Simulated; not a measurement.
# H₇PSi₂ with the probe Na+: a probe moved round a molecule

Aim: map the energy of H₇PSi₂ (SMILES [SiH3]P[SiH3]) with the probe Na+ over two coordinates, and find its wells, ridges and stiffness.

Method: RKS PBE0-D4/def2-SVP; program: unnamed code.

### 1 The starting structure

SMILES `[SiH3]P[SiH3]`, 10 atoms, charge 0, spin multiplicity 1.

Atoms are counted from 1 here; the program's logs count them from 0.

Bond lengths: Si1–P2 2.280 Å, Si1–H4 1.504 Å, Si1–H5 1.507 Å, Si1–H6 1.504 Å, P2–Si3 2.280 Å, P2–H7 1.444 Å, Si3–H8 1.504 Å, Si3–H9 1.504 Å, Si3–H10 1.507 Å. Angles: P2–Si1–H4 108.2°, P2–Si1–H5 114.1°, P2–Si1–H6 107.4°, H4–Si1–H5 109.0°, H4–Si1–H6 109.0°, H5–Si1–H6 108.9°, Si1–P2–Si3 96.2°, Si1–P2–H7 94.1°, Si3–P2–H7 94.1°, P2–Si3–H8 108.3°, P2–Si3–H9 107.4°, P2–Si3–H10 114.1°, H8–Si3–H9 109.0°, H8–Si3–H10 109.0°, H9–Si3–H10 108.9°.

Coordinates:

```xyz
10
charge 0, multiplicity 1
Si   -1.3140    0.7525   -0.7869
P    -0.4910   -1.2966   -0.2195
Si    1.2410   -0.5255    1.0468
H    -2.3327    0.5654   -1.8780
H    -0.2667    1.7294   -1.2544
H    -1.9965    1.3159    0.4292
H     0.3046   -1.4243   -1.4173
H     2.1566   -1.6811    1.3463
H     0.6620   -0.0123    2.3366
H     2.0366    0.5765    0.3971
```

This geometry comes from a loose relaxation at PBE in a small basis, which is not shown.

### 2 Geometry optimisation

The input, input.yaml:

```yaml
crystal:
  periodic: [false, false, false]
  atoms:
    - { symbol: Si, position_ang: [-1.313968, 0.75253, -0.786908] }
    - { symbol: P, position_ang: [-0.491013, -1.296574, -0.219497] }
    - { symbol: Si, position_ang: [1.241047, -0.525529, 1.046805] }
    - { symbol: H, position_ang: [-2.332742, 0.565405, -1.877959] }
    - { symbol: H, position_ang: [-0.26667, 1.729391, -1.254401] }
    - { symbol: H, position_ang: [-1.996523, 1.315899, 0.429209] }
    - { symbol: H, position_ang: [0.304629, -1.424303, -1.417261] }
    - { symbol: H, position_ang: [2.156649, -1.681059, 1.346345] }
    - { symbol: H, position_ang: [0.662004, -0.012307, 2.336587] }
    - { symbol: H, position_ang: [2.036598, 0.576549, 0.39707] }
basis:
  gaussian: { orbitals: def2-SVP }
hamiltonian:
  xc: pbe0
  dispersion: d4
output:
  forces: true
relax:
  f_tol: 0.003
  max_steps: 120
```

Run with:

```
$ dft run input.yaml --threads 1 --pin off --max-ram 2560MiB --backend cpu --events-out ev --progress --plain --runs-dir out
```

Standard output, shortened:

```text
Warning: RAYON_NUM_THREADS=1 ignored (pool sized by the plan → 1); use --threads N
[...]
Functional definition: PBE0
[...]
915 factors; integrals over basis functions are off by at most 1.6e-4 eV
[...]
mean field -25139.80016047 eV, -923.8706155286 hartree, gradient 1.4e-5 eV, S^2 0.000000; 0 other end points of the search recorded, 0 dependent functions left out
[...]
reference -25139.80018801 eV, -923.8706165406 hartree; 25, 25 occupied and 64, 64 virtual orbitals, 915 factors
relax step   1: F+E_penalty+E_count = -25140.00655119 eV  Δ(F+E_penalty+E_count) = +0.000e0 eV  max|allowed force component| = 2.588e-1 eV/Å  Δτ_max = 0.0000 Å  (22 SCF iters, accepted)
[...]
relax step   5: F+E_penalty+E_count = -25140.01840889 eV  Δ(F+E_penalty+E_count) = -2.762e-5 eV  max|allowed force component| = 4.229e-3 eV/Å  Δτ_max = 0.0074 Å  (19 SCF iters, accepted)
[...]
relax step   6: F+E_penalty+E_count = -25140.01841210 eV  Δ(F+E_penalty+E_count) = -3.204e-6 eV  max|allowed force component| = 5.310e-4 eV/Å  Δτ_max = 0.0018 Å  (17 SCF iters, accepted)
915 factors; integrals over basis functions are off by at most 1.6e-4 eV
mean field -25139.81129052 eV, -923.8710245504 hartree, gradient 2.7e-5 eV, S^2 0.000000; 1 other end points of the search recorded, 0 dependent functions left out
[...]
reference -25139.81131803 eV, -923.8710255613 hartree; 25, 25 occupied and 64, 64 virtual orbitals, 915 factors
Total energy: -25140.01843960 eV, -923.8786371389 hartree
Atom 0 at    -1.310670     0.749805    -0.783819 Å, force     0.000101    -0.000522    -0.000531 eV/Å
Atom 1 at    -0.478153    -1.279612    -0.225636 Å, force    -0.000232     0.000228     0.000489 eV/Å
Atom 2 at     1.236397    -0.524355     1.044441 Å, force     0.000111    -0.000507    -0.000510 eV/Å
Atom 3 at    -2.325831     0.565021    -1.863389 Å, force    -0.000179     0.000309     0.000056 eV/Å
Atom 4 at    -0.270381     1.717961    -1.250583 Å, force     0.000028     0.000030     0.000110 eV/Å
Atom 5 at    -1.979689     1.306764     0.429934 Å, force     0.000180    -0.000042     0.000262 eV/Å
Atom 6 at     0.303649    -1.422804    -1.414606 Å, force     0.000185     0.000113    -0.000166 eV/Å
Atom 7 at     2.143896    -1.671348     1.346139 Å, force     0.000147     0.000148     0.000272 eV/Å
Atom 8 at     0.653848    -0.009781     2.319920 Å, force    -0.000256     0.000151    -0.000039 eV/Å
Atom 9 at     2.026944     0.568350     0.397589 Å, force    -0.000085     0.000093     0.000058 eV/Å
Dipole moment:     0.110738     0.107099    -0.079626 e Å
```

Wall time 22 s (1 thread of Arm Neoverse V2, shared host); peak memory 0.18 GiB.

Along the way:

```csv
step,energy from step 1 (eV),largest force component (eV/Å)
1,0.0000,0.2588
2,-0.0106,0.0853
3,-0.0117,0.0158
4,-0.0118,0.0049
5,-0.0119,0.0042
6,-0.0119,0.0005
```

Distances of close pairs at the start and the end, largest changes first:

| bond | before (Å) | after (Å) | change (Å) |
| --- | --- | --- | --- |
| P2–Si3 | 2.280 | 2.263 | -0.016 |
| Si1–P2 | 2.280 | 2.263 | -0.016 |
| P2–H7 | 1.444 | 1.430 | -0.013 |
| Si1–H4 | 1.504 | 1.493 | -0.011 |
| Si3–H8 | 1.504 | 1.493 | -0.011 |
| Si3–H10 | 1.507 | 1.496 | -0.011 |
| Si1–H5 | 1.507 | 1.496 | -0.011 |
| Si3–H9 | 1.504 | 1.494 | -0.010 |

### 3 The grid

The probe is moved over the plane through the molecule's long axis and the normal of its main plane (x and y are the axes of that plane, centred on the molecule).

First coordinate, x of the probe's Na atom: 21 values from −6.60 Å. Second coordinate, z of the probe's Na atom: 15 values from −4.62 Å.

Nothing else is relaxed (molecule and probe rigid). Energies count from molecule and probe far apart, each relaxed in its own basis (no counterpoise correction). Points are written as (first, second).

The probe Na+ moves over a plane: the plane through the molecule's long axis and the normal of its main plane. The molecule is turned into the frame of its main axes, as the inputs below show.

Below, 2 of the grid's runs; all are launched alike.

### 4 Grid point (0.00 Å, −3.30 Å)

The input, input.yaml:

```yaml
crystal:
  periodic: [false, false, false]
  atoms:
    - { symbol: Si, position_ang: [1.692156, 0.501088, 1.0e-06] }
    - { symbol: P, position_ang: [1.0e-06, -1.002175, -1.0e-06] }
    - { symbol: Si, position_ang: [-1.692156, 0.501087, 1.0e-06] }
    - { symbol: H, position_ang: [2.969808, -0.223506, 0.2697] }
    - { symbol: H, position_ang: [1.525879, 1.592473, 1.00927] }
    - { symbol: H, position_ang: [1.749666, 1.108074, -1.363541] }
    - { symbol: H, position_ang: [-1.0e-06, -1.18697, 1.418173] }
    - { symbol: H, position_ang: [-2.969963, -0.223599, 0.268723] }
    - { symbol: H, position_ang: [-1.749027, 1.1088, -1.363247] }
    - { symbol: H, position_ang: [-1.526297, 1.591922, 1.00993] }
    - { symbol: Na, position_ang: [0.0, 0.0, -3.3] }
total_charge: 1
basis:
  gaussian: { orbitals: def2-SVP }
hamiltonian:
  xc: pbe0
  dispersion: d4
output:
  forces: true
```

Run with:

```
$ dft run input.yaml --threads 1 --pin off --max-ram 2560MiB --backend cpu --events-out ev --progress --plain --runs-dir out
```

Standard output, shortened:

```text
Warning: RAYON_NUM_THREADS=1 ignored (pool sized by the plan → 1); use --threads N
[...]
[... 1 set-up line as earlier in the session ...]
[...]
988 factors; integrals over basis functions are off by at most 1.3e-3 eV
[...]
mean field -29546.47229493 eV, -1085.8128295205 hartree, gradient 5.0e-5 eV, S^2 0.000000; 0 other end points of the search recorded, 0 dependent functions left out
[...]
reference -29546.47234108 eV, -1085.8128312165 hartree; 30, 30 occupied and 74, 74 virtual orbitals, 988 factors
Total energy: -29546.78625289 eV, -1085.8243672626 hartree
Atom 0 at     1.692156     0.501088     0.000001 Å, force     0.345881     0.010776     0.777321 eV/Å
Atom 1 at     0.000001    -1.002175    -0.000001 Å, force    -0.000019     0.063933     0.120300 eV/Å
Atom 2 at    -1.692156     0.501087     0.000001 Å, force    -0.346071     0.010605     0.777198 eV/Å
Atom 3 at     2.969808    -0.223506     0.269700 Å, force    -0.068220     0.015180    -0.154615 eV/Å
Atom 4 at     1.525879     1.592473     1.009270 Å, force    -0.066687    -0.009591    -0.164607 eV/Å
Atom 5 at     1.749666     1.108074    -1.363541 Å, force    -0.097118     0.024578    -0.325414 eV/Å
Atom 6 at    -0.000001    -1.186970     1.418173 Å, force    -0.000009    -0.153439    -0.166008 eV/Å
Atom 7 at    -2.969963    -0.223599     0.268723 Å, force     0.068308     0.015208    -0.154539 eV/Å
Atom 8 at    -1.749027     1.108800    -1.363247 Å, force     0.097173     0.024596    -0.325411 eV/Å
Atom 9 at    -1.526297     1.591922     1.009930 Å, force     0.066729    -0.009510    -0.164618 eV/Å
Atom 10 at     0.000000     0.000000    -3.300000 Å, force     0.000032     0.007663    -0.219608 eV/Å
Dipole moment:    -0.000016     0.083797    -1.905811 e Å
```

It took 5.8 s on 1 thread of Arm Neoverse V2, shared host; peak memory 0.21 GiB.

That is −14.0 kcal/mol from the zero.

### 5 Point (−1.32 Å, −3.30 Å)

Edit input.yaml of step 4 so:

```diff
@@ -13,3 +13,3 @@
     - { symbol: H, position_ang: [-1.526297, 1.591922, 1.00993] }
-    - { symbol: Na, position_ang: [0.0, 0.0, -3.3] }
+    - { symbol: Na, position_ang: [-1.32, 0.0, -3.3] }
 total_charge: 1
```

Run with:

```
$ dft run input.yaml --threads 1 --pin off --max-ram 2560MiB --backend cpu --events-out ev --progress --plain --runs-dir out
```

Standard output, shortened:

```text
Warning: RAYON_NUM_THREADS=1 ignored (pool sized by the plan → 1); use --threads N
[...]
[... 1 set-up line as earlier in the session ...]
[...]
988 factors; integrals over basis functions are off by at most 1.3e-3 eV
[...]
mean field -29546.42242928 eV, -1085.8109969915 hartree, gradient 1.3e-5 eV, S^2 0.000000; 0 other end points of the search recorded, 0 dependent functions left out
[...]
reference -29546.42247951 eV, -1085.8109988375 hartree; 30, 30 occupied and 74, 74 virtual orbitals, 988 factors
Total energy: -29546.66195208 eV, -1085.8197992921 hartree
Atom 0 at     1.692156     0.501088     0.000001 Å, force     0.444052     0.167063     0.244819 eV/Å
Atom 1 at     0.000001    -1.002175    -0.000001 Å, force    -0.039588     0.101600    -0.183236 eV/Å
Atom 2 at    -1.692156     0.501087     0.000001 Å, force     0.015920    -0.186946     1.161697 eV/Å
Atom 3 at     2.969808    -0.223506     0.269700 Å, force    -0.106160    -0.027588    -0.071161 eV/Å
Atom 4 at     1.525879     1.592473     1.009270 Å, force    -0.109585    -0.060887    -0.072306 eV/Å
Atom 5 at     1.749666     1.108074    -1.363541 Å, force    -0.107484    -0.016354    -0.121925 eV/Å
Atom 6 at    -0.000001    -1.186970     1.418173 Å, force    -0.124985    -0.103543    -0.131325 eV/Å
Atom 7 at    -2.969963    -0.223599     0.268723 Å, force    -0.003237     0.050380    -0.223107 eV/Å
Atom 8 at    -1.749027     1.108800    -1.363247 Å, force    -0.021344     0.098007    -0.382324 eV/Å
Atom 9 at    -1.526297     1.591922     1.009930 Å, force    -0.022212     0.062544    -0.256389 eV/Å
Atom 10 at    -1.320000     0.000000    -3.300000 Å, force     0.074624    -0.084276     0.035255 eV/Å
Dipole moment:    -0.854014     0.074210    -1.954842 e Å
```

Run time: 5.8 s. Hardware: 1 thread of Arm Neoverse V2, shared host; peak memory 0.21 GiB.

That is −11.1 kcal/mol from the zero.

### 6 All points together

239 points were computed, and 76 have no value (skipped by design, atoms too close, or no result). Energies in kcal/mol, from molecule and probe far apart, each relaxed in its own basis (no counterpoise correction); the table lists every other line.

```
z of the probe's Na atom (Å) ↓, x of the probe's Na atom (Å) →  −6.60  −5.28  −3.96  −2.64  −1.32   0.00   1.32   2.64  3.96  5.28  6.60
                                                          4.62   −0.2   −0.6   −1.2   −1.9   −2.7   −3.0   −2.7   −1.9  −1.2  −0.6  −0.2
                                                          3.96   −0.5   −1.3   −2.7   −4.1   −5.5   −6.2   −5.5   −4.1  −2.7  −1.3  −0.5
                                                          3.30   −0.9   −2.5   −5.1   −7.3   −7.3   −6.3   −7.3   −7.3  −5.1  −2.5  −0.9
                                                          2.64   −1.4   −4.2   −8.1   −6.4   −3.9    1.9   −3.9   −6.4  −8.1  −4.2  −1.4
                                                          1.98   −2.1   −6.3   −6.4   17.6      –      –      –   17.7  −6.4  −6.3  −2.1
                                                          1.32   −2.7   −8.2      –      –      –      –      –      –     –  −8.2  −2.7
                                                          0.66   −3.2   −8.8      –      –      –      –      –      –     –  −8.8  −3.2
                                                          0.00   −3.3   −8.8      –      –      –      –      –      –     –  −8.8  −3.3
                                                         −0.66   −3.1   −9.0      –      –      –      –      –      –     –  −9.0  −3.1
                                                         −1.32   −2.7   −7.8   −3.2      –      –      –      –      –  −3.2  −7.8  −2.7
                                                         −1.98   −2.2   −6.1   −9.4      –      –   15.2      –      –  −9.4  −6.1  −2.2
                                                         −2.64   −1.7   −4.5   −9.6   −6.6   −3.0  −13.0   −3.0   −6.6  −9.6  −4.5  −1.7
                                                         −3.30   −1.4   −3.2   −6.9  −10.1  −11.1  −14.0  −11.1  −10.1  −6.9  −3.2  −1.4
                                                         −3.96   −1.1   −2.3   −4.6   −7.8   −9.9  −10.3   −9.9   −7.8  −4.6  −2.3  −1.1
                                                         −4.62   −0.8   −1.6   −3.0   −4.9   −6.2   −6.5   −6.2   −4.9  −3.0  −1.6  −0.8
```

The largest force on an atom (eV/Å) at each point:

| z of the probe's Na atom (Å) ↓, x of the probe's Na atom (Å) → | −6.60 | −5.28 | −3.96 | −2.64 | −1.32 | 0.00 | 1.32 | 2.64 | 3.96 | 5.28 | 6.60 |
| --- | --- | --- | --- | --- | --- | --- | --- | --- | --- | --- | --- |
| 4.62 | 0.30 | 0.37 | 0.42 | 0.42 | 0.39 | 0.37 | 0.39 | 0.42 | 0.42 | 0.37 | 0.30 |
| 3.96 | 0.36 | 0.46 | 0.56 | 0.57 | 0.52 | 0.50 | 0.52 | 0.57 | 0.56 | 0.46 | 0.36 |
| 3.30 | 0.42 | 0.59 | 0.77 | 0.87 | 1.04 | 0.70 | 1.04 | 0.87 | 0.77 | 0.59 | 0.42 |
| 2.64 | 0.50 | 0.76 | 1.15 | 1.46 | 1.55 | 2.03 | 1.55 | 1.47 | 1.15 | 0.76 | 0.50 |
| 1.98 | 0.57 | 0.96 | 1.55 | 4.30 | – | – | – | 4.30 | 1.55 | 0.96 | 0.57 |
| 1.32 | 0.64 | 1.15 | – | – | – | – | – | – | – | 1.15 | 0.64 |
| 0.66 | 0.68 | 1.33 | – | – | – | – | – | – | – | 1.33 | 0.68 |
| 0.00 | 0.68 | 1.38 | – | – | – | – | – | – | – | 1.38 | 0.68 |
| −0.66 | 0.65 | 1.21 | – | – | – | – | – | – | – | 1.21 | 0.65 |
| −1.32 | 0.60 | 1.02 | 2.31 | – | – | – | – | – | 2.31 | 1.02 | 0.60 |
| −1.98 | 0.53 | 0.84 | 1.53 | – | – | 4.34 | – | – | 1.52 | 0.84 | 0.53 |
| −2.64 | 0.47 | 0.69 | 1.12 | 1.77 | 2.02 | 1.06 | 2.02 | 1.77 | 1.12 | 0.69 | 0.47 |
| −3.30 | 0.41 | 0.58 | 0.85 | 1.37 | 1.18 | 0.85 | 1.18 | 1.37 | 0.85 | 0.58 | 0.41 |
| −3.96 | 0.36 | 0.48 | 0.67 | 0.86 | 0.84 | 0.57 | 0.84 | 0.86 | 0.67 | 0.48 | 0.36 |
| −4.62 | 0.32 | 0.41 | 0.52 | 0.63 | 0.60 | 0.44 | 0.60 | 0.63 | 0.52 | 0.41 | 0.32 |

### 7 Results

| quantity | value |
| --- | --- |
| lowest point | (0.00 Å, −3.30 Å) [nearest 2 H at 2.84 Å], −14.0 kcal/mol |
| highest computed point (blank points may lie higher) | (0.66 Å, −1.98 Å), 41.2 kcal/mol above the lowest |
| largest force on an atom (eV/Å) | 0.30 at (−6.60 Å, 4.62 Å) to 5.79 at (0.66 Å, −1.98 Å); 0.85 at the lowest point |
| time for the whole task | 22 min on 1 thread, shared host |

What this shows: The lowest computed point is at (0.00 Å, −3.30 Å) [nearest 2 H at 2.84 Å], −14.0 kcal/mol from molecule and probe far apart, each relaxed in its own basis (no counterpoise correction). The grid is coarse, so the lowest point of the scanned range may lie between grid points; coordinates that were held can hide deeper minima. The highest computed point, (0.66 Å, −1.98 Å) [nearest 1 H at 1.67 Å], lies 41.2 kcal/mol above the lowest. Between some neighbouring points the energy changes steeply, from close contacts of the rigid frames or a change of state; the map doesn't tell which. No counterpoise correction was made, so wells between separate parts tend to come out somewhat too deep.
